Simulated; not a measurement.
# CHBr3: levels of theory, part 2 of 2

Aim: for CHBr3, compare levels of theory; the runs are relaxing the atoms, batch in weak fields and harmonic vibrations.

Hartree-Fock, Gaussian basis def2-SVP, and further levels as typed in the inputs.

### 11 Relaxing the atoms: PBE, Gaussian basis def2-TZVPP

input.yaml reads:

```yaml
relax:
  f_tol: 0.001
  max_steps: 200
crystal:
  periodic: [false, false, false]
  atoms:
    - { symbol: Br, position_ang: [-1.20949, -1.40935, -0.46433] }
    - { symbol: C, position_ang: [-0.004, 0.00156, 0.11508] }
    - { symbol: Br, position_ang: [-0.5865, 1.75643, -0.48548] }
    - { symbol: Br, position_ang: [1.84199, -0.36497, -0.37228] }
    - { symbol: H, position_ang: [-0.042, 0.01633, 1.20701] }
basis:
  gaussian: { orbitals: def2-TZVPP }
hamiltonian:
  xc: pbe
```

The run is started by

```bash
dft run input.yaml --threads 4 --pin off --max-ram 14336MiB --backend cpu --events-out ev --progress --plain --runs-dir out
```

What it wrote (excerpt; [...] marks lines left out):

```text
Warning: RAYON_NUM_THREADS=4 ignored (pool sized by the plan → 4); use --threads N
[...]
Functional definition: PBE
[...]
1367 factors; their error is unknown
[...]
mean field -211159.55885361 eV, -7759.9706587806 hartree, gradient 4.5e-5 eV, S^2 0.000000; 0 other end points of the search recorded, 0 dependent functions left out
[...]
reference -211159.55888721 eV, -7759.9706600153 hartree; 56, 56 occupied and 133, 133 virtual orbitals, 1367 factors
[...]
Atom 0 at    -1.207844    -1.407637    -0.467537 Å, force    -0.000054    -0.000064    -0.000044 eV/Å
Atom 1 at    -0.004236     0.001646     0.121773 Å, force    -0.000048    -0.000043     0.000211 eV/Å
Atom 2 at    -0.585642     1.754187    -0.488659 Å, force    -0.000037     0.000125    -0.000058 eV/Å
Atom 3 at     1.839824    -0.364571    -0.375600 Å, force     0.000132    -0.000023    -0.000050 eV/Å
Atom 4 at    -0.042102     0.016374     1.210021 Å, force     0.000007     0.000005    -0.000058 eV/Å
Dipole moment:    -0.006224     0.002417     0.178802 e Å
```

It took 5.7 s on 4 threads of Intel Xeon 6975P-C (Granite Rapids), shared host; peak memory 0.29 GiB.

The steps of the relaxation:

```csv
step,E - E(step 1) (eV),largest force component (eV/Å)
1,0.0000,0.2087
2,-0.0006,0.0341
3,-0.0007,0.0060
4,-0.0007,0.0002
```

Step 1 is the start.

Before: Bond lengths: Br1–C2 1.944 Å, C2–Br3 1.944 Å, C2–Br4 1.944 Å, C2–H5 1.093 Å. Angles: Br1–C2–Br3 112.2°, Br1–C2–Br4 112.2°, Br1–C2–H5 106.6°, Br3–C2–Br4 112.2°, Br3–C2–H5 106.6°, Br4–C2–H5 106.6°.

After: Bond lengths: Br1–C2 1.945 Å, C2–Br3 1.945 Å, C2–Br4 1.945 Å, C2–H5 1.089 Å. Angles: Br1–C2–Br3 111.9°, Br1–C2–Br4 111.9°, Br1–C2–H5 106.9°, Br3–C2–Br4 111.9°, Br3–C2–H5 106.9°, Br4–C2–H5 106.9°.

### 12 Batch in weak fields

It takes final geometries of earlier steps.

input.yaml reads:

```yaml
hamiltonian:
  xc: pbe
batch:
  members: [f0p.yaml, f0m.yaml, f1p.yaml, f1m.yaml, f2p.yaml, f2m.yaml]
output:
  forces: true
scf:
  lower_state_search: "off"
# f0m.yaml, one of 6 members:
crystal:
  periodic: [false, false, false]
  atoms:
    - { symbol: Br, position_ang: [-1.20784384, -1.40763665, -0.46753668] }
    - { symbol: C, position_ang: [-0.00423642, 0.00164649, 0.12177347] }
    - { symbol: Br, position_ang: [-0.58564209, 1.7541874, -0.48865855] }
    - { symbol: Br, position_ang: [1.83982428, -0.36457129, -0.37559952] }
    - { symbol: H, position_ang: [-0.04210193, 0.01637405, 1.21002129] }
basis:
  gaussian:
    orbitals: def2-TZVPP
    point_charges:
      - { charge: 2.500062, position_ang: [60.0, 0.0, 0.0] }
      - { charge: -2.500062, position_ang: [-60.0, 0.0, 0.0] }
```

The run is started by

```bash
dft run input.yaml --threads 4 --pin off --max-ram 14336MiB --backend cpu --events-out ev --progress --plain --runs-dir out
```

What it wrote (excerpt; [...] marks lines left out):

```text
Warning: RAYON_NUM_THREADS=4 ignored (pool sized by the plan → 4); use --threads N
[...]
Functional definition: PBE
[...]
Member 2: Total energy: -211159.55979849 eV, -7759.9706935044 hartree
Member 2: Atom 0 at    -1.207844    -1.407637    -0.467537 Å, force    -0.005851    -0.008883    -0.002238 eV/Å
Member 2: Atom 1 at    -0.004236     0.001646     0.121773 Å, force    -0.000037     0.025713    -0.000135 eV/Å
[...]
Member 5: Atom 2 at    -0.585642     1.754187    -0.488659 Å, force     0.000259    -0.000598     0.000437 eV/Å
Member 5: Atom 3 at     1.839824    -0.364571    -0.375600 Å, force     0.000166    -0.000043     0.000268 eV/Å
Member 5: Atom 4 at    -0.042102     0.016374     1.210021 Å, force     0.000132    -0.000048    -0.001462 eV/Å
Member 5: Dipole moment:    -0.006459     0.002508     0.168142 e Å
Member 5: Checks for a lower state left out: stability, starts, cluster_reference, orbital_swaps, neighbouring_geometries, increment
```

Wall time 5.3 s (4 threads of Intel Xeon 6975P-C (Granite Rapids), shared host); peak memory 0.81 GiB.

### 13 Harmonic vibrations

It takes the final geometry of step 12.

input.yaml reads:

```yaml
crystal:
  periodic: [false, false, false]
  atoms:
    - { symbol: Br, position_ang: [-1.20784384, -1.40763665, -0.46753668] }
    - { symbol: C, position_ang: [-0.00423642, 0.00164649, 0.12177347] }
    - { symbol: Br, position_ang: [-0.58564209, 1.7541874, -0.48865855] }
    - { symbol: Br, position_ang: [1.83982428, -0.36457129, -0.37559952] }
    - { symbol: H, position_ang: [-0.04210193, 0.01637405, 1.21002129] }
basis:
  gaussian: { orbitals: def2-TZVPP }
hamiltonian:
  xc: pbe
phonons: {}
```

The run is started by

```bash
dft run input.yaml --threads 4 --pin off --max-ram 14336MiB --backend cpu --events-out ev --progress --plain --runs-dir out
```

What it wrote (excerpt; [...] marks lines left out):

```text
Warning: RAYON_NUM_THREADS=4 ignored (pool sized by the plan → 4); use --threads N
[...]
Functional definition: PBE
[...]
1367 factors; their error is unknown
[...]
mean field -211159.55953115 eV, -7759.9706836798 hartree, gradient 4.7e-5 eV, S^2 0.000000; 0 other end points of the search recorded, 0 dependent functions left out
[...]
reference -211159.55956474 eV, -7759.9706849141 hartree; 56, 56 occupied and 133, 133 virtual orbitals, 1367 factors
[...]
Atom 1 at    -0.004236     0.001646     0.121773 Å, force    -0.000048    -0.000044     0.000211 eV/Å
Atom 2 at    -0.585642     1.754187    -0.488659 Å, force    -0.000038     0.000125    -0.000059 eV/Å
Atom 3 at     1.839824    -0.364571    -0.375600 Å, force     0.000132    -0.000023    -0.000051 eV/Å
Atom 4 at    -0.042102     0.016374     1.210021 Å, force     0.000006     0.000004    -0.000059 eV/Å
Dipole moment:    -0.006224     0.002417     0.178802 e Å
Vibrations: 144.62 144.65 215.05 523.71 615.68 615.75 1113.84 1113.85 3114.51 cm⁻¹, zero-point energy 0.471243 eV
```

Wall time 15 s (4 threads of Intel Xeon 6975P-C (Granite Rapids), shared host); peak memory 0.29 GiB.

Harmonic frequencies from the force constants, with rigid motions projected out (i: imaginary):

```tsv
mode	cm⁻¹	IR (km/mol)
1	146	0.0
2	146	0.0
3	216	0.0
4	524	0.3
5	616	124.5
6	616	124.6
7	1114	28.8
8	1114	28.8
9	3115	4.7
```

### 14 Relaxing the atoms: r2SCAN, Gaussian basis def2-TZVPP

input.yaml reads:

```yaml
relax:
  f_tol: 0.001
  max_steps: 200
crystal:
  periodic: [false, false, false]
  atoms:
    - { symbol: Br, position_ang: [-1.20949, -1.40935, -0.46433] }
    - { symbol: C, position_ang: [-0.004, 0.00156, 0.11508] }
    - { symbol: Br, position_ang: [-0.5865, 1.75643, -0.48548] }
    - { symbol: Br, position_ang: [1.84199, -0.36497, -0.37228] }
    - { symbol: H, position_ang: [-0.042, 0.01633, 1.20701] }
basis:
  gaussian: { orbitals: def2-TZVPP }
hamiltonian:
  xc: r2scan
```

The run is started by

```bash
dft run input.yaml --threads 4 --pin off --max-ram 14336MiB --backend cpu --events-out ev --progress --plain --runs-dir out
```

What it wrote (excerpt; [...] marks lines left out):

```text
Warning: RAYON_NUM_THREADS=4 ignored (pool sized by the plan → 4); use --threads N
[...]
Functional definition: r2SCAN
[...]
1367 factors; their error is unknown
[...]
mean field -211190.49272674 eV, -7761.1074576503 hartree, gradient 2.1e-5 eV, S^2 0.000000; 0 other end points of the search recorded, 0 dependent functions left out
[...]
reference -211190.49273585 eV, -7761.1074579852 hartree; 56, 56 occupied and 133, 133 virtual orbitals, 1367 factors
[...]
Atom 0 at    -1.201578    -1.400389    -0.466146 Å, force    -0.000003    -0.000004    -0.000000 eV/Å
Atom 1 at    -0.004301     0.001668     0.123561 Å, force    -0.000001    -0.000002    -0.000008 eV/Å
Atom 2 at    -0.582568     1.745117    -0.487167 Å, force     0.000003     0.000000     0.000002 eV/Å
Atom 3 at     1.830360    -0.362688    -0.374692 Å, force    -0.000000     0.000003     0.000002 eV/Å
Atom 4 at    -0.041914     0.016292     1.204443 Å, force     0.000002     0.000002     0.000004 eV/Å
Dipole moment:    -0.006668     0.002590     0.191572 e Å
```

Wall time 13 s (4 threads of Intel Xeon 6975P-C (Granite Rapids), shared host); peak memory 0.32 GiB.

The steps of the relaxation:

```csv
step,energy from step 1 (eV),largest force component (eV/Å)
1,0.0000,0.3762
2,-0.0048,0.0998
3,-0.0054,0.0101
4,-0.0054,0.0017
5,-0.0054,0.0000
```

Step 1 is the start.

Before: Bond lengths: Br1–C2 1.944 Å, C2–Br3 1.944 Å, C2–Br4 1.944 Å, C2–H5 1.093 Å. Angles: Br1–C2–Br3 112.2°, Br1–C2–Br4 112.2°, Br1–C2–H5 106.6°, Br3–C2–Br4 112.2°, Br3–C2–H5 106.6°, Br4–C2–H5 106.6°.

After: Bond lengths: Br1–C2 1.936 Å, C2–Br3 1.936 Å, C2–Br4 1.936 Å, C2–H5 1.082 Å. Angles: Br1–C2–Br3 111.8°, Br1–C2–Br4 111.8°, Br1–C2–H5 107.0°, Br3–C2–Br4 111.8°, Br3–C2–H5 107.0°, Br4–C2–H5 107.0°.

### 15 Batch in weak fields

It takes final geometries of earlier steps.

input.yaml reads:

```yaml
hamiltonian:
  xc: r2scan
batch:
  members: [f0p.yaml, f0m.yaml, f1p.yaml, f1m.yaml, f2p.yaml, f2m.yaml]
output:
  forces: true
scf:
  lower_state_search: "off"
# f0m.yaml, one of 6 members:
crystal:
  periodic: [false, false, false]
  atoms:
    - { symbol: Br, position_ang: [-1.20157791, -1.40038939, -0.46614583] }
    - { symbol: C, position_ang: [-0.00430062, 0.0016683, 0.12356116] }
    - { symbol: Br, position_ang: [-0.58256752, 1.74511696, -0.48716652] }
    - { symbol: Br, position_ang: [1.83035964, -0.36268801, -0.37469206] }
    - { symbol: H, position_ang: [-0.0419136, 0.01629214, 1.20444325] }
basis:
  gaussian:
    orbitals: def2-TZVPP
    point_charges:
      - { charge: 2.500062, position_ang: [60.0, 0.0, 0.0] }
      - { charge: -2.500062, position_ang: [-60.0, 0.0, 0.0] }
```

The run is started by

```bash
dft run input.yaml --threads 4 --pin off --max-ram 14336MiB --backend cpu --events-out ev --progress --plain --runs-dir out
```

What it wrote (excerpt; [...] marks lines left out):

```text
Warning: RAYON_NUM_THREADS=4 ignored (pool sized by the plan → 4); use --threads N
[...]
Functional definition: r2SCAN
[...]
Member 2: Total energy: -211190.49839093 eV, -7761.1076658053 hartree
Member 2: Atom 0 at    -1.201578    -1.400389    -0.466146 Å, force    -0.005859    -0.009053    -0.002198 eV/Å
Member 2: Atom 1 at    -0.004301     0.001668     0.123561 Å, force     0.000010     0.026590    -0.000359 eV/Å
[...]
Member 5: Atom 2 at    -0.582568     1.745117    -0.487167 Å, force     0.000327    -0.000802     0.000642 eV/Å
Member 5: Atom 3 at     1.830360    -0.362688    -0.374692 Å, force    -0.000042    -0.000003     0.000461 eV/Å
Member 5: Atom 4 at    -0.041914     0.016292     1.204443 Å, force     0.000137    -0.000055    -0.001452 eV/Å
Member 5: Dipole moment:    -0.006892     0.002676     0.181170 e Å
Member 5: Checks for a lower state left out: stability, starts, cluster_reference, orbital_swaps, neighbouring_geometries, increment
```

Run time: 9.6 s. Hardware: 4 threads of Intel Xeon 6975P-C (Granite Rapids), shared host; peak memory 0.84 GiB.

### 16 Results

What follows sums up all 2 parts.

| step | level | energy above the lowest (eV) | charge | 2S+1 typed | ⟨S²⟩ | dipole (D) | time |
| --- | --- | --- | --- | --- | --- | --- | --- |
| 2 | Hartree-Fock, Gaussian basis def2-SVP | 0.000 | 0 | 1 | 0.00 | 1.04 | 5.1 s |
| 4 | Hartree-Fock, Gaussian basis def2-SVP | 0.000 | 0 | 1 | 0.00 | 1.04 | 12 s |
| 5 | PBE, Gaussian basis def2-SVP | 0.000 | 0 | 1 | 0.00 | 0.88 | 2.5 s |
| 7 | PBE, Gaussian basis def2-SVP | 0.000 | 0 | 1 | 0.00 | 0.88 | 6.9 s |
| 8 | LDA, Gaussian basis def2-TZVPP | 0.000 | 0 | 1 | 0.00 | 0.87 | 5 s |
| 10 | LDA, Gaussian basis def2-TZVPP | 0.000 | 0 | 1 | 0.00 | 0.87 | 12 s |
| 11 | PBE, Gaussian basis def2-TZVPP | 0.000 | 0 | 1 | 0.00 | 0.86 | 5.7 s |
| 13 | PBE, Gaussian basis def2-TZVPP | 0.000 | 0 | 1 | 0.00 | 0.86 | 15 s |
| 14 | r2SCAN, Gaussian basis def2-TZVPP | n/a | 0 | 1 | 0.00 | 0.92 | 13 s |

Energies compare only among runs of one formula, size, charge, level and basis; each such set counts from its lowest member.

| quantity | value |
| --- | --- |
| mean polarisability (step 3) | 8.19 Å³ |
| harmonic frequencies (step 4) | 169 to 3385 cm⁻¹ |
| zero-point energy (step 4) | 0.533 eV |
| mean polarisability (step 6) | 8.83 Å³ |
| harmonic frequencies (step 7) | 148 to 3115 cm⁻¹ |
| zero-point energy (step 7) | 0.471 eV |
| mean polarisability (step 9) | 10.75 Å³ |
| harmonic frequencies (step 10) | 149 to 3090 cm⁻¹ |
| zero-point energy (step 10) | 0.475 eV |
| mean polarisability (step 12) | 10.95 Å³ |
| harmonic frequencies (step 13) | 146 to 3115 cm⁻¹ |
| zero-point energy (step 13) | 0.472 eV |
| mean polarisability (step 15) | 10.62 Å³ |

In words: In step 4 all modes are real: a minimum. In step 7 all modes are real: a minimum. In step 10 all modes are real: a minimum. In step 13 all modes are real: a minimum.
